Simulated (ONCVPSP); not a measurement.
**Pseudopotential generation for thorium: ONCV, PBE**

Aim: build the potential from the settings below, then test how well it stands in for the atom: other configurations, scattering, ghost states and the plane-wave cutoff that it needs.

Program: ONCVPSP 4.0.1.1 (patched build). Reference atom: PBE, scalar-relativistic, spherical and spin-unpolarised. All values are calculated.

**1. The atom and the settings**

The settings as typed:

```json
{"element": "thorium (Th, Z = 90)", "type": "optimised norm-conserving Vanderbilt (ONCV)", "frozen core": "[Xe] 4f14 5d10", "valence charge": "12", "reference configuration": "6s2 6p6 6d2 7s0.5 (charge +1.5)", "partial waves": "6s+7s: rc 2.20 bohr, ncon 4, nbas 7, qcut 4.4 1/bohr, 2 projectors; 6p: rc 2.25 bohr, ncon 5, nbas 8, qcut 5.7 1/bohr, 2 projectors, debl 3.9 Ha; 6d: rc 3.95 bohr, ncon 4, nbas 8, qcut 3.6 1/bohr, 3 projectors, debl 2.6 Ha; f scattering state at 0.17 Ha: rc 4.15 bohr, ncon 4, nbas 8, qcut 3 1/bohr, 1 projector", "local potential": "polynomial inside 1.70 bohr (lpopt 2, dvloc0 4 Ha)", "core correction": "Teter function, fcfact 2, rcfact 1.25"}
```

The nodes and maxima of the atom's own shells, from an earlier all-electron run, set the scale for the radii.

All-electron outer shells of the reference configuration (PBE, scalar-relativistic, ld1.x):

```tsv
shell	level (eV)	outermost node (bohr)	outermost maximum (bohr)
6s	-55.25	0.81	1.42
6p	-32.65	0.92	1.67
5f	-13.11	0.46	1.15
7s	-12.17	1.81	3.32
6d	-11.70	1.12	2.34
7p	-7.82	2.22	4.26
```

**2. Generating the potential**

Th.dat reads:

```
# ATOM AND REFERENCE CONFIGURATION
# atsym  z   nc   nv     iexc    psfile
  Th 90.00   13    4        4      upf
#
#   n    l    f
    1    0    2.00
    2    0    2.00
    2    1    6.00
    3    0    2.00
    3    1    6.00
    3    2   10.00
    4    0    2.00
    4    1    6.00
    4    2   10.00
    4    3   14.00
    5    0    2.00
    5    1    6.00
    5    2   10.00
    6    0    2.00
    6    1    6.00
    6    2    2.00
    7    0    0.50
#
# PSEUDOPOTENTIAL AND OPTIMIZATION
# lmax
    3
#
#   l,   rc,      ep,       ncon, nbas, qcut
    0    2.20    0.00    4    7    4.40
    1    2.25    0.00    5    8    5.70
    2    3.95    0.00    4    8    3.60
    3    4.15    0.17    4    8    3.00
#
# LOCAL POTENTIAL
# lloc, lpopt,  rc(5),   dvloc0
    4    2    1.70    4.00
#
# VANDERBILT-KLEINMAN-BYLANDER PROJECTORs
# l, nproj, debl
    0    2    1.70
    1    2    3.90
    2    3    2.60
    3    1    2.10
#
# MODEL CORE CHARGE
# icmod, fcfact, rcfact
    3    2.00    1.25
#
# LOG DERIVATIVE ANALYSIS
# epsh1, epsh2, depsh
   -4.00    5.00    0.02
#
# OUTPUT GRID
# rlmax, drl
    6.00    0.01
#
# TEST CONFIGURATIONS
# ncnf
    4
# nvcnf
#   n    l    f
    4
    6    0    2.00
    6    1    6.00
    6    2    2.00
    7    0    2.00
#
    4
    6    0    2.00
    6    1    6.00
    6    2    2.00
    7    0    1.00
#
    4
    6    0    2.00
    6    1    6.00
    6    2    2.00
    7    0    0.00
#
    5
    6    0    2.00
    6    1    6.00
    6    2    1.00
    7    0    2.00
    7    1    1.00
#
```

Run with:

```
$ oncvpsp.x < Th.dat > Th.out
```

What the program wrote to Th.out (without the consistency checks and plot data):

```text
ONCVPSP  (Optimized Norm-Conservinng Vanderbilt PSeudopotential)
scalar-relativistic version 4.0.1.1, modified

#   n    l    f        energy (Ha)
    1    0    2.00    -4.0451207E+03
    2    0    2.00    -7.5037438E+02
    2    1    6.00    -6.2765856E+02
    3    0    2.00    -1.8832776E+02
    3    1    6.00    -1.5408320E+02
    3    2   10.00    -1.2345985E+02
    4    0    2.00    -4.7612053E+01
    4    1    6.00    -3.6421578E+01
    4    2   10.00    -2.4845491E+01
    4    3   14.00    -1.2452155E+01
    5    0    2.00    -1.0756203E+01
    5    1    6.00    -7.3492841E+00
    5    2   10.00    -3.6858582E+00
    6    0    2.00    -2.0303942E+00
    6    1    6.00    -1.2000307E+00
    6    2    2.00    -4.2987092E-01
    7    0    0.50    -4.4713976E-01

Reference configufation results
  iterations    23
  all-electron total energy (Ha)   -2.64471609D+04

Begin loop to  construct optimized pseudo wave functions
and semi-local pseudopoentials for all angular momenta

Calculating optimized projector #   1

 for l=   0

    Fraction of norm inside rc  0.908527
    Optimizing pswf for qcut=   4.41 a_B^-1,  ecut=   9.71 Ha
    Residual kinetic energy error=  4.78D-04 Ha

    Energy error per electron        Cutoff
         Ha          eV             Ha
         0.01000     0.27211        6.85
         0.00100     0.02721        9.11
         0.00010     0.00272       21.86
         0.00001     0.00027       27.85

Calculating optimized projector #   2

 for l=   0

    Fraction of norm inside rc  0.079764
    Optimizing pswf for qcut=   4.41 a_B^-1,  ecut=   9.71 Ha
    Residual kinetic energy error=  4.41D-04 Ha

    Energy error per electron        Cutoff
         Ha          eV             Ha
         0.01000     0.27211        6.36
         0.00100     0.02721        8.89
         0.00010     0.00272       15.83
         0.00001     0.00027       29.86

   Wellstate for l =  1  n =  9
     eigenvalue =   2.7000
     asymptotic potential =   3.2000
     half-point radius =  4.1134

Calculating optimized projector #   1

 for l=   1

    Fraction of norm inside rc  0.762542
    Optimizing pswf for qcut=   5.69 a_B^-1,  ecut=  16.21 Ha
    Residual kinetic energy error=  6.56D-05 Ha

    Energy error per electron        Cutoff
         Ha          eV             Ha
         0.01000     0.27211        9.95
         0.00100     0.02721       13.08
         0.00010     0.00272       16.01
         0.00001     0.00027       34.48

Calculating optimized projector #   2

 for l=   1

    Fraction of norm inside rc  0.099448
    Optimizing pswf for qcut=   5.69 a_B^-1,  ecut=  16.21 Ha
    Residual kinetic energy error=  3.93D-04 Ha

    Energy error per electron        Cutoff
         Ha          eV             Ha
         0.01000     0.27211       11.34
         0.00100     0.02721       14.92
         0.00010     0.00272       23.50
         0.00001     0.00027       41.62

   Wellstate for l =  2  n = 10
     eigenvalue =   2.1701
     asymptotic potential =   2.6701
     half-point radius =  6.5766

   Wellstate for l =  2  n = 12
     eigenvalue =   4.7701
     asymptotic potential =   5.2701
     half-point radius =  6.3030

Calculating optimized projector #   1

 for l=   2

    Fraction of norm inside rc  0.862562
    Optimizing pswf for qcut=   3.60 a_B^-1,  ecut=   6.50 Ha
    Residual kinetic energy error=  1.04D-06 Ha

    Energy error per electron        Cutoff
         Ha          eV             Ha
         0.01000     0.27211        3.21
         0.00100     0.02721        4.28
         0.00010     0.00272        5.05
         0.00001     0.00027        5.79

Calculating optimized projector #   2

 for l=   2

    Fraction of norm inside rc  0.186143
    Optimizing pswf for qcut=   3.60 a_B^-1,  ecut=   6.50 Ha
    Residual kinetic energy error=  2.73D-04 Ha

    Energy error per electron        Cutoff
         Ha          eV             Ha
         0.01000     0.27211        4.69
         0.00100     0.02721        5.68
         0.00010     0.00272        9.68
         0.00001     0.00027       18.36

Calculating optimized projector #   3

 for l=   2

    Fraction of norm inside rc  0.146043
    Optimizing pswf for qcut=   3.60 a_B^-1,  ecut=   6.50 Ha
    Residual kinetic energy error=  8.05D-02 Ha

    Energy error per electron        Cutoff
         Ha          eV             Ha
         0.01000     0.27211        7.66
         0.00100     0.02721        9.26
         0.00010     0.00272       19.76
         0.00001     0.00027       23.42

WARNING wellstate: localized bound state found for n= 5 l= 3
WARNING this state with energy -0.48165365
WARNING will be used for the first projector

Calculating optimized projector #   1

 for l=   3

    Fraction of norm inside rc  0.992334
    Optimizing pswf for qcut=   3.00 a_B^-1,  ecut=   4.51 Ha
    Residual kinetic energy error=  1.06D-02 Ha

    Energy error per electron        Cutoff
         Ha          eV             Ha
         0.01000     0.27211        4.63
         0.00100     0.02721       13.91
         0.00010     0.00272       17.41
         0.00001     0.00027       25.88

Construct Vanderbilt / Kleinmman-Bylander projectors

B matrix Hermiticity error, ll=   0
   1   2    1.7497E-04

  Orthonormal projector coefficients  2.5138E+00 -6.1274E-01

B matrix Hermiticity error, ll=   1
   1   2    3.3518E-04

  Orthonormal projector coefficients  4.7760E+00  7.7521E-01

B matrix Hermiticity error, ll=   2
   1   2   -1.1104E-04
   1   3   -2.4888E-04
   2   3   -1.1043E-04

  Orthonormal projector coefficients  1.2680E+00 -1.2249E+00  5.5015E-01

Model core correction analysis
  based on d2Exc/dn_idn_j

d2excae - all-electron derivatives

   -2.444251D-02   -1.952411D-02   -6.826694D-03   -2.366607D-03
   -1.952408D-02   -2.102911D-02   -1.265602D-02   -4.728511D-03
   -6.826280D-03   -1.265541D-02   -2.030991D-02   -1.927213D-02
   -2.365622D-03   -4.725890D-03   -1.927695D-02   -3.025114D-02

d2excps - pseudofunction derivatives with no core correction

   -3.930233D-02   -2.415269D-02   -8.506374D-03   -4.828690D-03
   -2.415440D-02   -2.380216D-02   -1.338880D-02   -5.367241D-03
   -8.506400D-03   -1.338814D-02   -2.044710D-02   -1.961572D-02
   -4.829284D-03   -5.364631D-03   -1.962059D-02   -3.065336D-02

rms 2nd derivative error    4.267976E-03

rmatch, rhocmatch    1.3420    3.0188

Teter function model core charge with specified parameters

d2excps - pseudofunction derivatives with core correction

   -2.873480D-02   -2.157660D-02   -7.983117D-03   -3.169311D-03
   -2.157685D-02   -2.225075D-02   -1.312998D-02   -5.099890D-03
   -7.982796D-03   -1.312935D-02   -2.043187D-02   -1.955094D-02
   -3.168446D-03   -5.097250D-03   -1.955580D-02   -3.036378D-02

rms 2nd derivative error    1.440803E-03

Pseudoatom total energy  -35.424022

Diagnostic tests using Vanderbilt-Kleinman-Bylander pseudopotentials
  1 or more projectors used as specified by nproj input data

   l    rcore       rmatch      e in        delta e   norm test  slope test

   0   2.2048342   2.2717778  -2.0303942  -0.0000002   1.0001454   1.0001454
   0   2.2048342   2.2717778  -0.4471398   0.0000032   1.0000369   1.0000329

   1   2.2582284   2.3267931  -1.2000307  -0.0000025   1.0000789   1.0000894
   1   2.2582284   2.3267931   2.6999693   0.0000756   1.0001582   1.0001582

   2   3.9625801   4.0828926  -0.4298709  -0.0000002   1.0000770   1.0000803
   2   3.9625801   4.0828926   2.1701291   0.0000268   1.0000997   1.0000997
   2   3.9625801   4.0828926   4.7701291   0.0000802   1.0002501   1.0002501

   3   4.1568265   4.2830368  -0.4816537  -0.0000005   0.9999796   0.9999812

 Testing for bound ghosts
   n   l    E NL Schr. Eq   E Basis Diag.   E Cutoff

   1   0       -2.030394       -2.030362     39.10
   2   0       -0.447137       -0.431081     39.10

   2   1       -1.200033       -1.200021     59.44

   3   2       -0.429871       -0.429857     28.30

   4   3       -0.481654       -0.481385     17.30

 Testing for highly-localized positive-energy ghosts
       l    <radius>/rc     E Basis Diag.   E Cutoff

Test configuration 0

   n   l     f        eae           eps        diff
   1   0  2.0000-4045.12067896
   2   0  2.0000 -750.37438271
   2   1  6.0000 -627.65856493
   3   0  2.0000 -188.32775586
   3   1  6.0000 -154.08320346
   3   2 10.0000 -123.45985134
   4   0  2.0000  -47.61205325
   4   1  6.0000  -36.42157800
   4   2 10.0000  -24.84549090
   4   3 14.0000  -12.45215457
   5   0  2.0000  -10.75620285
   5   1  6.0000   -7.34928412
   5   2 10.0000   -3.68585821
   6   0  2.0000   -2.03039419   -2.03039440   -2.10D-07
   6   1  6.0000   -1.20003070   -1.20003318   -2.48D-06
   6   2  2.0000   -0.42987092   -0.42987112   -2.05D-07
   7   0  0.5000   -0.44713976   -0.44713653    3.24D-06

    Total energies and differences
      AE_ref= -2.64471609D+04  AE_tst= -2.64471609D+04  dif=  0.00D+00
      PS_ref= -3.54240216D+01  PS_tst= -3.54240216D+01  dif=  0.00D+00
      PSP excitation error=  0.00D+00

Test configuration 1

   n   l     f        eae           eps        diff
   1   0  2.0000-4044.77262417
   2   0  2.0000 -750.02767803
   2   1  6.0000 -627.31186251
   3   0  2.0000 -187.98095649
   3   1  6.0000 -153.73640366
   3   2 10.0000 -123.11313546
   4   0  2.0000  -47.26523905
   4   1  6.0000  -36.07479556
   4   2 10.0000  -24.49875477
   4   3 14.0000  -12.10541337
   5   0  2.0000  -10.40984848
   5   1  6.0000   -7.00316370
   5   2 10.0000   -3.34035729
   6   0  2.0000   -1.68632397   -1.68480992    1.51D-03
   6   1  6.0000   -0.85732192   -0.85715360    1.68D-04
   6   2  2.0000   -0.11335384   -0.11354873   -1.95D-04
   7   0  2.0000   -0.16218863   -0.16201846    1.70D-04

    Total energies and differences
      AE_ref= -2.64471609D+04  AE_tst= -2.64476124D+04  dif= -4.52D-01
      PS_ref= -3.54240216D+01  PS_tst= -3.58754944D+01  dif= -4.51D-01
      PSP excitation error= -3.13D-05

Test configuration 2

   n   l     f        eae           eps        diff
   1   0  2.0000-4044.99569928
   2   0  2.0000 -750.24990932
   2   1  6.0000 -627.53409367
   3   0  2.0000 -188.20326406
   3   1  6.0000 -153.95871245
   3   2 10.0000 -123.33538833
   4   0  2.0000  -47.48758029
   4   1  6.0000  -36.29712088
   4   2 10.0000  -24.72105351
   4   3 14.0000  -12.32771647
   5   0  2.0000  -10.63197385
   5   1  6.0000   -7.22516764
   5   2 10.0000   -3.56201572
   6   0  2.0000   -1.90733958   -1.90672559    6.14D-04
   6   1  6.0000   -1.07788458   -1.07779844    8.61D-05
   6   2  2.0000   -0.31794368   -0.31801711   -7.34D-05
   7   0  1.0000   -0.34753966   -0.34743510    1.05D-04

    Total energies and differences
      AE_ref= -2.64471609D+04  AE_tst= -2.64473593D+04  dif= -1.98D-01
      PS_ref= -3.54240216D+01  PS_tst= -3.56224863D+01  dif= -1.98D-01
      PSP excitation error=  3.22D-05

Test configuration 3

   n   l     f        eae           eps        diff
   1   0  2.0000-4045.25366656
   2   0  2.0000 -750.50681002
   2   1  6.0000 -627.79098846
   3   0  2.0000 -188.46018540
   3   1  6.0000 -154.21563114
   3   2 10.0000 -123.59225169
   4   0  2.0000  -47.74443584
   4   1  6.0000  -36.55393882
   4   2 10.0000  -24.97782733
   4   3 14.0000  -12.58449055
   5   0  2.0000  -10.88823896
   5   1  6.0000   -7.48116931
   5   2 10.0000   -3.81739621
   6   0  2.0000   -2.16075220   -2.16148203   -7.30D-04
   6   1  6.0000   -1.32890912   -1.32903589   -1.27D-04
   6   2  2.0000   -0.54738797   -0.54729749    9.05D-05

    Total energies and differences
      AE_ref= -2.64471609D+04  AE_tst= -2.64469116D+04  dif=  2.49D-01
      PS_ref= -3.54240216D+01  PS_tst= -3.51746256D+01  dif=  2.49D-01
      PSP excitation error= -1.08D-04

Test configuration 4

   n   l     f        eae           eps        diff
   1   0  2.0000-4044.86717204
   2   0  2.0000 -750.12424270
   2   1  6.0000 -627.40836554
   3   0  2.0000 -188.07724393
   3   1  6.0000 -153.83266904
   3   2 10.0000 -123.20958044
   4   0  2.0000  -47.36113432
   4   1  6.0000  -36.17066053
   4   2 10.0000  -24.59464074
   4   3 14.0000  -12.20127702
   5   0  2.0000  -10.50509999
   5   1  6.0000   -7.09822672
   5   2 10.0000   -3.43540822
   6   0  2.0000   -1.77921479   -1.77642618    2.79D-03
   6   1  6.0000   -0.94390487   -0.94354359    3.61D-04
   6   2  1.0000   -0.17489893   -0.17517204   -2.73D-04
   7   0  2.0000   -0.20707607   -0.20676586    3.10D-04
   7   1  1.0000   -0.07520463   -0.07526651   -6.19D-05

    Total energies and differences
      AE_ref= -2.64471609D+04  AE_tst= -2.64475288D+04  dif= -3.68D-01
      PS_ref= -3.54240216D+01  PS_tst= -3.57919161D+01  dif= -3.68D-01
      PSP excitation error= -9.53D-05
```

It took 6.4 s on 1 thread of Intel Xeon Platinum 8488C, shared host.

The projector energies used in the f channel were -0.482 Ha; the program set a typed value aside.

All-electron and pseudo partial waves u(r) = r·R(r), from the program's wave files:

| r (bohr) | 6d AE | 6d PS |
| --- | --- | --- |
| 0.208 | 0.1255 | 0.0022 |
| 0.415 | 0.0288 | 0.0170 |
| 0.622 | -0.2797 | 0.0537 |
| 0.830 | -0.2828 | 0.1165 |
| 1.038 | -0.0951 | 0.2028 |
| 1.245 | 0.1351 | 0.3040 |
| 1.453 | 0.3383 | 0.4095 |
| 1.660 | 0.4898 | 0.5060 |
| 1.868 | 0.5901 | 0.5844 |
| 2.075 | 0.6458 | 0.6377 |
| 2.282 | 0.6675 | 0.6643 |
| 2.490 | 0.6643 | 0.6664 |
| 2.698 | 0.6439 | 0.6484 |
| 2.905 | 0.6122 | 0.6166 |
| 3.113 | 0.5735 | 0.5763 |
| 3.320 | 0.5313 | 0.5324 |
| 3.528 | 0.4873 | 0.4876 |
| 3.735 | 0.4437 | 0.4437 |
| 3.943 | 0.4011 | 0.4011 |
| 4.150 | 0.3608 | 0.3607 |
| 4.358 | 0.3227 | 0.3226 |
| 4.565 | 0.2875 | 0.2875 |
| 4.773 | 0.2551 | 0.2551 |
| 4.980 | 0.2257 | 0.2257 |
| 5.188 | 0.1990 | 0.1990 |
| 5.395 | 0.1751 | 0.1751 |

Densities times 4π (e/bohr³); a dash where the program caps the true core:

| r (bohr) | pseudo valence | true core | model core |
| --- | --- | --- | --- |
| 0.208 | 0.4246 | – | 5.751 |
| 0.622 | 1.003 | – | 3.886 |
| 1.038 | 2.401 | – | 1.711 |
| 1.453 | 2.88 | 1.602 | 0.4534 |
| 1.868 | 1.738 | 0.1449 | 0.05849 |
| 2.282 | 0.7667 | 0.01312 | 0.001651 |
| 2.698 | 0.3256 | 0.001186 | 0.0001064 |
| 3.113 | 0.1462 | 0.0001094 | 2.826e-05 |
| 3.528 | 0.07069 | 1.02e-05 | 3.848e-06 |
| 3.943 | 0.03617 | 9.828e-07 | 1.949e-06 |
| 4.358 | 0.01901 | 1e-07 | 3e-07 |
| 4.773 | 0.01007 | 0 | 2.894e-07 |
| 5.188 | 0.005319 | 0 | 0 |

**3. The configuration tests of the same run**

Energies count from the reference configuration 6s2 6p6 6d2 7s0.5; the error is all-electron less pseudo.

| valence configuration | charge | ΔE all-electron (eV) | error AE − PS (meV) |
| --- | --- | --- | --- |
| 6s2 6p6 6d2 7s2 | 0 | -12.286 | -0.9 |
| 6s2 6p6 6d2 7s1 | +1 | -5.400 | +0.9 |
| 6s2 6p6 6d2 7s0 | +2 | 6.783 | -2.9 |
| 6s2 6p6 6d1 7s2 7p1 | 0 | -10.014 | -2.6 |

**4. Does it scatter like the atom?**

Taken from the files of the generation run. The phase is arctan(r·R′/R) of the radial function R, unwrapped, with energies in Ha. A pole is an energy at which the radial function vanishes at the test radius. The pseudo phase is shifted by a multiple of π to meet the all-electron one at the reference energy. Levels narrower than the energy grid can be missing from the poles. The last column is the largest difference on the grid between −0.5 and +0.5 Ha.

| channel | radius (bohr) | reference (Ha) | poles AE | poles PS | window around the reference with phases within 0.05 rad (Ha) | largest difference near zero (rad) |
| --- | --- | --- | --- | --- | --- | --- |
| s | 2.23 | -0.45 | -1.60, 4.30 | -1.60, 3.92 | below 4.6 | 0.001 |
| p | 2.29 | -1.20 | -0.41 | -0.42 | the whole range | 0.001 |
| d | 4.01 | -0.43 | -3.68, -0.30, 1.22, 3.60 | -0.30, 1.22, 3.60 | -3.7 to 0.3 | 0.038 |
| f | 4.21 | -0.48 | -0.47, 0.57, 2.15, 4.43 | -0.47, 1.40, 3.28 | -0.5 to -0.3 | 1.068 |

Phases (rad) along the scan:

| E (Ha) | f AE | f PS | d AE | d PS |
| --- | --- | --- | --- | --- |
| -3.98 | 1.477 | 1.476 | 1.469 | -1.673 |
| -3.50 | 1.470 | 1.469 | -1.681 | -1.682 |
| -3.02 | 1.460 | 1.460 | -1.692 | -1.692 |
| -2.54 | 1.449 | 1.448 | -1.707 | -1.707 |
| -2.06 | 1.432 | 1.431 | -1.728 | -1.729 |
| -1.58 | 1.407 | 1.406 | -1.764 | -1.764 |
| -1.10 | 1.361 | 1.361 | -1.841 | -1.841 |
| -0.62 | 1.217 | 1.228 | -2.422 | -2.424 |
| -0.14 | -2.441 | -2.164 | -4.899 | -4.899 |
| 0.34 | -4.567 | -4.155 | -6.953 | -6.914 |
| 0.82 | -4.845 | -4.584 | -7.740 | -7.737 |
| 1.30 | -7.239 | -4.696 | -7.872 | -7.871 |
| 1.78 | -7.774 | -4.784 | -8.010 | -8.009 |
| 2.26 | -7.873 | -5.308 | -9.793 | -9.792 |
| 2.74 | -7.998 | -7.750 | -10.856 | -10.855 |
| 3.22 | -10.310 | -7.847 | -10.953 | -10.953 |
| 3.70 | -10.897 | -7.901 | -11.005 | -11.005 |
| 4.18 | -10.971 | -7.980 | -11.059 | -11.060 |
| 4.66 | -11.018 | -8.403 | -11.192 | -11.192 |

**5. Convergence and ghost test**

From the same output: the cutoffs (Ha) at which the residual kinetic energy of the hardest occupied pseudo-wave falls to 1 and 0.1 mHa per electron are 13 Ha and 22 Ha.

The program's own ghost test: no bound ghost flagged; no localised positive-energy state flagged.

Cutoff (Ha) at which the first wave of each channel reaches a given error (Ha per electron):

| error | s | p | d | f |
| --- | --- | --- | --- | --- |
| 1.0e-02 | 6.9 | 9.9 | 3.2 | 4.6 |
| 3.2e-03 | 8.0 | 11.6 | 3.7 | 8.8 |
| 1.0e-03 | 9.1 | 13.1 | 4.3 | 13.9 |
| 3.2e-04 | 12.0 | 14.3 | 4.7 | 15.8 |
| 1.0e-04 | 21.9 | 16.0 | 5.1 | 17.4 |
| 3.2e-05 | 25.3 | 22.3 | 5.4 | 20.3 |
| 1.0e-05 | 27.8 | 34.5 | 5.8 | 25.9 |

**6. Outcome**

| quantity | value |
| --- | --- |
| cutoffs for 1 and 0.1 mHa per electron, occupied waves | 13 Ha and 22 Ha |
| bound ghosts | none found |
| GHOST(+) flags | none at low energy |
| largest test error (AE − PS) | -2.9 meV, for 6s2 6p6 6d2 7s0 |
| largest phase difference near zero energy, channels read | 1.068 rad |
| rms error of d²Exc/dn², without and with the model core | 4.27 and 1.44 mHa |
| projector energies reset by the program | f: -0.482 Ha |

In words: By total energies transferability is very good: the largest error is 2.9 meV on 6.8 eV, for 6s2 6p6 6d2 7s0. It counts as soft on the atom, with 13 Ha needed at the looser tolerance. At the looser tolerance the 6p wave is the slowest; 6s needs 9 Ha. It is free of bound ghosts as far as tested. Near zero energy the largest phase difference among the channels read is 1.07 rad, in the f channel (at the energies tabulated). All of this concerns the isolated atom, not yet a solid.
